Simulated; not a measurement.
**Shell filling in a Woods-Saxon well (radius 4.04 bohr*, depth 15.4 hartree*, edge 0.14 bohr*), with a point charge of +2 at the centre, N = 7 to 10**

Aim: add electrons one at a time to a Woods-Saxon well (radius 4.04 bohr*, depth 15.4 hartree*, edge 0.14 bohr*), with a point charge of +2 at the centre, try the lowest free levels for each, keep the configuration of least energy, and see where shells close.

Method: non-relativistic spin-polarised Kohn-Sham, LDA (Slater exchange, Perdew-Wang correlation), spherically averaged shells; computed with a radial solver, version 2.

### 1 The system

```
well                     : a Woods-Saxon well (radius 4.04 bohr*, depth 15.4 hartree*, edge 0.14 bohr*), with a point charge of +2 at the centre
functional               : LDA (Slater exchange, Perdew-Wang correlation)
levels                   : named by radial order: 1s, 1p, 1d, 2s, 1f and so on
units                    : effective atomic units, hartree* and bohr*
configuration carried in : 1s2 1p(up 3, down 0) 2s(up 1, down 0) (N = 6, energy -91.049679)
```

The runs follow, count by count.

### 2 7 electrons

Trying: add 1p down. Settings:

```ini
kind = woods-saxon
xc = PW
radius = 4.04  # bohr
depth = 15.4  # hartree
edge = 0.14  # bohr
z = 2  # e
electrons = 7
background = 0  # e
configuration = 1s2 1p(up 3, down 1) 2s(up 1, down 0)
```

Run with:

```sh
> python run_model.py task.json out
```

In the records, mag is the spin moment and err the last SCF error; their hartree and bohr are effective units.

From the run's result record (rounded, not every field):

```text
{
  "status": "converged",
  "energy_total [hartree]": -104.495354,
  "energy_kinetic [hartree]": 5.611868,
  "energy_external [hartree]": -118.2985,
  "energy_hartree [hartree]": 10.69606,
  "energy_xc [hartree]": -2.50474,
  "energy_background [hartree]": 0.0,
  "orbitals [level, occupation, hartree, mean radius in bohr]": [
    ["1s up", 1, -13.9618, 1.18075],
    ["1p up", 3, -13.3708, 2.47947],
    ["2s up", 1, -13.3154, 2.24463],
    ["1s down", 1, -13.8875, 1.1923],
    ["1p down", 1, -13.2965, 2.47637]
  ],
  "r2_mean [bohr^2]": 5.184586,
  "mag [bohr magneton]": 3,
  "err": 1e-09
}
```

Trying: add 2s down. Changed: configuration = 1s2 1p(up 3, down 0) 2s2.

Result:

```text
{
  "status": "converged",
  "energy_total [hartree]": -104.428214,
  "energy_kinetic [hartree]": 6.11499,
  "energy_external [hartree]": -118.8632,
  "energy_hartree [hartree]": 10.90112,
  "energy_xc [hartree]": -2.581147,
  "energy_background [hartree]": 0.0,
  "orbitals [level, occupation, hartree, mean radius in bohr]": [
    ["1s up", 1, -13.8837, 1.33428],
    ["1p up", 3, -13.3718, 2.48801],
    ["2s up", 1, -13.2744, 2.14229],
    ["1s down", 1, -13.8378, 1.25434],
    ["2s down", 1, -13.2154, 2.2144]
  ],
  "r2_mean [bohr^2]": 5.179013,
  "mag [bohr magneton]": 3,
  "err": 1.7e-09
}
```

Trying: add 1d up. Changed: configuration = 1s2 1p(up 3, down 0) 1d(up 1, down 0) 2s(up 1, down 0).

Result:

```text
{
  "status": "converged",
  "energy_total [hartree]": -104.230037,
  "energy_kinetic [hartree]": 6.035594,
  "energy_external [hartree]": -118.2664,
  "energy_hartree [hartree]": 10.60569,
  "energy_xc [hartree]": -2.604958,
  "energy_background [hartree]": 0.0,
  "orbitals [level, occupation, hartree, mean radius in bohr]": [
    ["1s up", 1, -13.9867, 1.19049],
    ["1p up", 3, -13.3991, 2.47427],
    ["1d up", 1, -13.0277, 2.69096],
    ["2s up", 1, -13.3393, 2.23475],
    ["1s down", 1, -13.8911, 1.13783]
  ],
  "r2_mean [bohr^2]": 5.290789,
  "mag [bohr magneton]": 5,
  "err": 6.4e-11
}
```

Trying: move 1p down to 2s down: the same state as a run above.

Trying: move 2s up to 1p down. Changed: configuration = 1s2 1p(up 3, down 2).

Result:

```text
{
  "status": "converged",
  "energy_total [hartree]": -104.494597,
  "energy_kinetic [hartree]": 5.164122,
  "energy_external [hartree]": -117.8344,
  "energy_hartree [hartree]": 10.58039,
  "energy_xc [hartree]": -2.404697,
  "energy_background [hartree]": 0.0,
  "orbitals [level, occupation, hartree, mean radius in bohr]": [
    ["1s up", 1, -13.9804, 1.12731],
    ["1p up", 3, -13.3505, 2.47137],
    ["1s down", 1, -13.9702, 1.10577],
    ["1p down", 2, -13.3247, 2.47223]
  ],
  "r2_mean [bohr^2]": 5.165975,
  "mag [bohr magneton]": 1,
  "err": 8e-11
}
```

Trying: move 2s up to 2s down. Changed: configuration = 1s2 1p(up 3, down 1) 2s(up 0, down 1).

Result:

```text
{
  "status": "converged",
  "energy_total [hartree]": -104.455424,
  "energy_kinetic [hartree]": 5.58424,
  "energy_external [hartree]": -118.2508,
  "energy_hartree [hartree]": 10.67125,
  "energy_xc [hartree]": -2.460085,
  "energy_background [hartree]": 0.0,
  "orbitals [level, occupation, hartree, mean radius in bohr]": [
    ["1s up", 1, -13.9218, 1.23508],
    ["1p up", 3, -13.3557, 2.4739],
    ["1s down", 1, -13.9465, 1.12958],
    ["1p down", 1, -13.323, 2.48237],
    ["2s down", 1, -13.282, 2.28783]
  ],
  "r2_mean [bohr^2]": 5.194705,
  "mag [bohr magneton]": 1,
  "err": 9.9e-11
}
```

| candidate | configuration | above the lowest (hartree*) |
| --- | --- | --- |
| add 1p down | 1s2 1p(up 3, down 1) 2s(up 1, down 0) | lowest |
| add 2s down | 1s2 1p(up 3, down 0) 2s2 | 0.0671 |
| add 1d up | 1s2 1p(up 3, down 0) 1d(up 1, down 0) 2s(up 1, down 0) | 0.265 |
| move 1p down to 2s down | 1s2 1p(up 3, down 0) 2s2 | 0.0671 |
| move 2s up to 1p down | 1s2 1p(up 3, down 2) | 7.57e-04 |
| move 2s up to 2s down | 1s2 1p(up 3, down 1) 2s(up 0, down 1) | 0.0399 |

The series goes on from 1s2 1p(up 3, down 1) 2s(up 1, down 0).

### 3 N = 8

Trying: add 1p down. Settings:

```ini
kind = woods-saxon
xc = PW
radius = 4.04  # bohr
depth = 15.4  # hartree
edge = 0.14  # bohr
z = 2  # e
electrons = 8
background = 0  # e
configuration = 1s2 1p(up 3, down 2) 2s(up 1, down 0)
```

From the run's result record (rounded, not every field):

```text
{
  "status": "converged",
  "energy_total [hartree]": -117.638706,
  "energy_kinetic [hartree]": 6.105519,
  "energy_external [hartree]": -134.2566,
  "energy_hartree [hartree]": 13.33282,
  "energy_xc [hartree]": -2.820409,
  "energy_background [hartree]": 0.0,
  "orbitals [level, occupation, hartree, mean radius in bohr]": [
    ["1s up", 1, -13.5931, 1.20288],
    ["1p up", 3, -13.0302, 2.51529],
    ["2s up", 1, -12.9799, 2.24882],
    ["1s down", 1, -13.531, 1.25395],
    ["1p down", 2, -12.9892, 2.51206]
  ],
  "r2_mean [bohr^2]": 5.504884,
  "mag [bohr magneton]": 2,
  "err": 1.6e-09
}
```

Trying: add 2s down. Changed: configuration = 1s2 1p(up 3, down 1) 2s2.

Result:

```text
{
  "status": "converged",
  "energy_total [hartree]": -117.56416,
  "energy_kinetic [hartree]": 6.633615,
  "energy_external [hartree]": -134.8714,
  "energy_hartree [hartree]": 13.56814,
  "energy_xc [hartree]": -2.894534,
  "energy_background [hartree]": 0.0,
  "orbitals [level, occupation, hartree, mean radius in bohr]": [
    ["1s up", 1, -13.5064, 1.39032],
    ["1p up", 3, -13.0303, 2.52516],
    ["2s up", 1, -12.9312, 2.11815],
    ["1s down", 1, -13.4786, 1.33857],
    ["1p down", 1, -12.982, 2.52857],
    ["2s down", 1, -12.898, 2.16444]
  ],
  "r2_mean [bohr^2]": 5.485231,
  "mag [bohr magneton]": 2,
  "err": 3.6e-11
}
```

Trying: add 1d up. Changed: configuration = 1s2 1p(up 3, down 1) 1d(up 1, down 0) 2s(up 1, down 0).

Result:

```text
{
  "status": "converged",
  "energy_total [hartree]": -117.345044,
  "energy_kinetic [hartree]": 6.511636,
  "energy_external [hartree]": -134.2157,
  "energy_hartree [hartree]": 13.23923,
  "energy_xc [hartree]": -2.880182,
  "energy_background [hartree]": 0.0,
  "orbitals [level, occupation, hartree, mean radius in bohr]": [
    ["1s up", 1, -13.6174, 1.21323],
    ["1p up", 3, -13.0582, 2.5109],
    ["1d up", 1, -12.698, 2.7155],
    ["2s up", 1, -13.0039, 2.23821],
    ["1s down", 1, -13.5378, 1.20823],
    ["1p down", 1, -12.9667, 2.50386]
  ],
  "r2_mean [bohr^2]": 5.592649,
  "mag [bohr magneton]": 4,
  "err": 8.3e-11
}
```

Trying: move 2s up to 1p down. Changed: configuration = 1s2 1p6.

Result:

```text
{
  "status": "converged",
  "energy_total [hartree]": -117.662201,
  "energy_kinetic [hartree]": 5.664275,
  "energy_external [hartree]": -133.7999,
  "energy_hartree [hartree]": 13.22138,
  "energy_xc [hartree]": -2.747966,
  "energy_background [hartree]": 0.0,
  "orbitals [level, occupation, hartree, mean radius in bohr]": [
    ["1s up", 1, -13.6105, 1.14714],
    ["1p up", 3, -13.0102, 2.5076],
    ["1s down", 1, -13.6105, 1.14714],
    ["1p down", 3, -13.0102, 2.5076]
  ],
  "r2_mean [bohr^2]": 5.491616,
  "mag [bohr magneton]": 0,
  "err": 9.6e-12,
  "alpha [bohr^3]": 30.6455
}
```

Trying: move 2s up to 2s down. Changed: configuration = 1s2 1p(up 3, down 2) 2s(up 0, down 1).

Result:

```text
{
  "status": "converged",
  "energy_total [hartree]": -117.621431,
  "energy_kinetic [hartree]": 6.093502,
  "energy_external [hartree]": -134.2347,
  "energy_hartree [hartree]": 13.32102,
  "energy_xc [hartree]": -2.801219,
  "energy_background [hartree]": 0.0,
  "orbitals [level, occupation, hartree, mean radius in bohr]": [
    ["1s up", 1, -13.5465, 1.27434],
    ["1p up", 3, -13.0148, 2.51088],
    ["1s down", 1, -13.5862, 1.17711],
    ["1p down", 2, -13.0087, 2.51628],
    ["2s down", 1, -12.9651, 2.27061]
  ],
  "r2_mean [bohr^2]": 5.509206,
  "mag [bohr magneton]": 0,
  "err": 1.4e-10
}
```

Trying: move 1p down to 2s down: the same state as a run above.

Trying: move 1p up to 2s up. Changed: configuration = 1s2 1p(up 2, down 3) 2s(up 1, down 0).

Result:

```text
{
  "status": "converged",
  "energy_total [hartree]": -117.621431,
  "energy_kinetic [hartree]": 6.093502,
  "energy_external [hartree]": -134.2347,
  "energy_hartree [hartree]": 13.32102,
  "energy_xc [hartree]": -2.801219,
  "energy_background [hartree]": 0.0,
  "orbitals [level, occupation, hartree, mean radius in bohr]": [
    ["1s up", 1, -13.5862, 1.17711],
    ["1p up", 2, -13.0087, 2.51628],
    ["2s up", 1, -12.9651, 2.27061],
    ["1s down", 1, -13.5465, 1.27434],
    ["1p down", 3, -13.0148, 2.51088]
  ],
  "r2_mean [bohr^2]": 5.509206,
  "mag [bohr magneton]": 0,
  "err": 1.4e-10
}
```

| candidate | configuration | above the lowest (hartree*) |
| --- | --- | --- |
| add 1p down | 1s2 1p(up 3, down 2) 2s(up 1, down 0) | 0.0235 |
| add 2s down | 1s2 1p(up 3, down 1) 2s2 | 0.0980 |
| add 1d up | 1s2 1p(up 3, down 1) 1d(up 1, down 0) 2s(up 1, down 0) | 0.317 |
| move 2s up to 1p down | 1s2 1p6 | lowest |
| move 2s up to 2s down | 1s2 1p(up 3, down 2) 2s(up 0, down 1) | 0.0408 |
| move 1p down to 2s down | 1s2 1p(up 3, down 1) 2s2 | 0.0980 |
| move 1p up to 2s up | 1s2 1p(up 2, down 3) 2s(up 1, down 0) | 0.0408 |

Lowest: 1s2 1p6.

### 4 Electron number 9

Trying: add 2s up. Settings:

```ini
kind = woods-saxon
xc = PW
radius = 4.04  # bohr
depth = 15.4  # hartree
edge = 0.14  # bohr
z = 2  # e
electrons = 9
background = 0  # e
configuration = 1s2 1p6 2s(up 1, down 0)
```

From the run's result record (rounded, not every field):

```text
{
  "status": "converged",
  "energy_total [hartree]": -130.472519,
  "energy_kinetic [hartree]": 6.615387,
  "energy_external [hartree]": -150.1894,
  "energy_hartree [hartree]": 16.27106,
  "energy_xc [hartree]": -3.169559,
  "energy_background [hartree]": 0.0,
  "orbitals [level, occupation, hartree, mean radius in bohr]": [
    ["1s up", 1, -13.2317, 1.22386],
    ["1p up", 3, -12.6935, 2.54772],
    ["2s up", 1, -12.6476, 2.25163],
    ["1s down", 1, -13.1793, 1.31398],
    ["1p down", 3, -12.6782, 2.54436]
  ],
  "r2_mean [bohr^2]": 5.780989,
  "mag [bohr magneton]": 1,
  "err": 7e-11
}
```

Trying: add 1d up. Changed: configuration = 1s2 1p6 1d(up 1, down 0).

Result:

```text
{
  "status": "converged",
  "energy_total [hartree]": -130.162899,
  "energy_kinetic [hartree]": 6.564693,
  "energy_external [hartree]": -149.6759,
  "energy_hartree [hartree]": 16.05736,
  "energy_xc [hartree]": -3.109052,
  "energy_background [hartree]": 0.0,
  "orbitals [level, occupation, hartree, mean radius in bohr]": [
    ["1s up", 1, -13.2736, 1.17569],
    ["1p up", 3, -12.7042, 2.53732],
    ["1d up", 1, -12.3518, 2.73703],
    ["1s down", 1, -13.2702, 1.15194],
    ["1p down", 3, -12.6833, 2.53206]
  ],
  "r2_mean [bohr^2]": 5.849426,
  "mag [bohr magneton]": 1,
  "err": 1.2e-09
}
```

Trying: move 1p down to 2s down. Changed: configuration = 1s2 1p(up 3, down 2) 2s2.

Result:

```text
{
  "status": "converged",
  "energy_total [hartree]": -130.390879,
  "energy_kinetic [hartree]": 7.166326,
  "energy_external [hartree]": -150.852,
  "energy_hartree [hartree]": 16.53651,
  "energy_xc [hartree]": -3.241681,
  "energy_background [hartree]": 0.0,
  "orbitals [level, occupation, hartree, mean radius in bohr]": [
    ["1s up", 1, -13.1372, 1.44769],
    ["1p up", 3, -12.6927, 2.55884],
    ["2s up", 1, -12.5911, 2.08989],
    ["1s down", 1, -13.1243, 1.42207],
    ["1p down", 2, -12.671, 2.56016],
    ["2s down", 1, -12.5767, 2.11273]
  ],
  "r2_mean [bohr^2]": 5.750345,
  "mag [bohr magneton]": 1,
  "err": 1.2e-09
}
```

| candidate | configuration | above the lowest (hartree*) |
| --- | --- | --- |
| add 2s up | 1s2 1p6 2s(up 1, down 0) | lowest |
| add 1d up | 1s2 1p6 1d(up 1, down 0) | 0.310 |
| move 1p down to 2s down | 1s2 1p(up 3, down 2) 2s2 | 0.0816 |

The series goes on from 1s2 1p6 2s(up 1, down 0).

From the same record, its empty bound levels (hartree) and its density (bohr, e/bohr³):

```text
empty: [["1d up", -12.344], ["1f up", -11.91], ["2p up", -11.518], ["1g up", -11.392], ["1d down", -12.328], ["2s down", -12.606], ["1f down", -11.893], ["2p down", -11.504], ["1g down", -11.375]]
r: [0.09617, 0.3378, 0.5795, 0.8212, 1.063, 1.305, 1.546, 1.788, 2.03, 2.271, 2.513, 2.755, 2.996, 3.238, 3.48, 3.721, 3.963, 4.205, 4.446, 4.688]
n: [2.315, 0.915, 0.3871, 0.1811, 0.09945, 0.06832, 0.05841, 0.05701, 0.05802, 0.05794, 0.05469, 0.04734, 0.03641, 0.02368, 0.01202, 0.004155, 0.0007953, 8.231e-05, 6.224e-06, 4.354e-07]
```

### 5 10 electrons

Trying: add 2s down. Settings:

```ini
kind = woods-saxon
xc = PW
radius = 4.04  # bohr
depth = 15.4  # hartree
edge = 0.14  # bohr
z = 2  # e
electrons = 10
background = 0  # e
configuration = 1s2 1p6 2s2
```

From the run's result record (rounded, not every field):

```text
{
  "status": "converged",
  "energy_total [hartree]": -142.905882,
  "energy_kinetic [hartree]": 7.71292,
  "energy_external [hartree]": -166.806,
  "energy_hartree [hartree]": 19.80284,
  "energy_xc [hartree]": -3.615686,
  "energy_background [hartree]": 0.0,
  "orbitals [level, occupation, hartree, mean radius in bohr]": [
    ["1s up", 1, -12.7753, 1.50638],
    ["1p up", 3, -12.3589, 2.58956],
    ["2s up", 1, -12.254, 2.05791],
    ["1s down", 1, -12.7753, 1.50638],
    ["1p down", 3, -12.3589, 2.58956],
    ["2s down", 1, -12.254, 2.05791]
  ],
  "r2_mean [bohr^2]": 5.984678,
  "mag [bohr magneton]": 0,
  "err": 1.6e-09,
  "alpha [bohr^3]": 21.67328
}
```

Trying: add 1d up. Changed: configuration = 1s2 1p6 1d(up 1, down 0) 2s(up 1, down 0).

Result:

```text
{
  "status": "converged",
  "energy_total [hartree]": -142.667334,
  "energy_kinetic [hartree]": 7.52614,
  "energy_external [hartree]": -166.0554,
  "energy_hartree [hartree]": 19.41576,
  "energy_xc [hartree]": -3.553834,
  "energy_background [hartree]": 0.0,
  "orbitals [level, occupation, hartree, mean radius in bohr]": [
    ["1s up", 1, -12.8975, 1.25769],
    ["1p up", 3, -12.3869, 2.57447],
    ["1d up", 1, -12.0452, 2.75888],
    ["2s up", 1, -12.3408, 2.23999],
    ["1s down", 1, -12.8388, 1.33215],
    ["1p down", 3, -12.3533, 2.56753]
  ],
  "r2_mean [bohr^2]": 6.085518,
  "mag [bohr magneton]": 2,
  "err": 2.9e-10
}
```

Trying: add 1d down. Changed: configuration = 1s2 1p6 1d(up 0, down 1) 2s(up 1, down 0).

Result:

```text
{
  "status": "converged",
  "energy_total [hartree]": -142.652534,
  "energy_kinetic [hartree]": 7.514331,
  "energy_external [hartree]": -166.0319,
  "energy_hartree [hartree]": 19.40222,
  "energy_xc [hartree]": -3.537187,
  "energy_background [hartree]": 0.0,
  "orbitals [level, occupation, hartree, mean radius in bohr]": [
    ["1s up", 1, -12.8966, 1.22761],
    ["1p up", 3, -12.3689, 2.56995],
    ["2s up", 1, -12.3282, 2.26385],
    ["1s down", 1, -12.8485, 1.35523],
    ["1p down", 3, -12.3743, 2.57158],
    ["1d down", 1, -12.0318, 2.75712]
  ],
  "r2_mean [bohr^2]": 6.089756,
  "mag [bohr magneton]": 0,
  "err": 3.2e-10
}
```

| candidate | configuration | above the lowest (hartree*) |
| --- | --- | --- |
| add 2s down | 1s2 1p6 2s2 | lowest |
| add 1d up | 1s2 1p6 1d(up 1, down 0) 2s(up 1, down 0) | 0.239 |
| add 1d down | 1s2 1p6 1d(up 0, down 1) 2s(up 1, down 0) | 0.253 |

Lowest: 1s2 1p6 2s2.

### 6 Collected

| N | configuration | unpaired | chemical potential (hartree*) | addition energy (hartree*) | rms radius (bohr*) |
| --- | --- | --- | --- | --- | --- |
| 7 | 1s2 1p(up 3, down 1) 2s(up 1, down 0) | 3 | -13.45 | 0.279 | 2.28 |
| 8 | 1s2 1p6 | 0 | -13.17 | 0.357 | 2.34 |
| 9 | 1s2 1p6 2s(up 1, down 0) | 1 | -12.81 | 0.377 | 2.40 |
| 10 | 1s2 1p6 2s2 | 0 | -12.43 | - | 2.45 |

Chemical potential E(N) - E(N-1); addition energy E(N+1) + E(N-1) - 2E(N).

Density of N = 10:

r (bohr*), 4πr² × density and a bar:
```
     0.10       0.32 ##
     0.47       1.83 ###########
     0.84       1.73 ##########
     1.20       1.44 ########
     1.57       1.70 ##########
     1.94       2.68 ################
     2.31       4.10 ########################
     2.68       5.13 ##############################
     3.05       4.72 ############################
     3.42       2.71 ################
     3.79       0.66 ####
     4.16       0.04 
     4.52       0.00 
     4.89       0.00
```

### 7 Summary of results

```
               quantity                                    value
     closed shells at N                                 8 and 10
largest addition energy  0.377 hartree* at N = 9 (of N = 7 to 9)
most unpaired electrons                               3 at N = 7
polarisability at N = 8                             30.65 bohr*³
configuration at N = 10                              1s2 1p6 2s2
```

In words: All occupied shells are full at N = 8 and 10. Among the lowest states kept at each count, up to 3 electrons are unpaired (N = 7), since exchange favours parallel spins. The model keeps every shell spherical, so real clusters and dots, which can deform, may order levels otherwise.
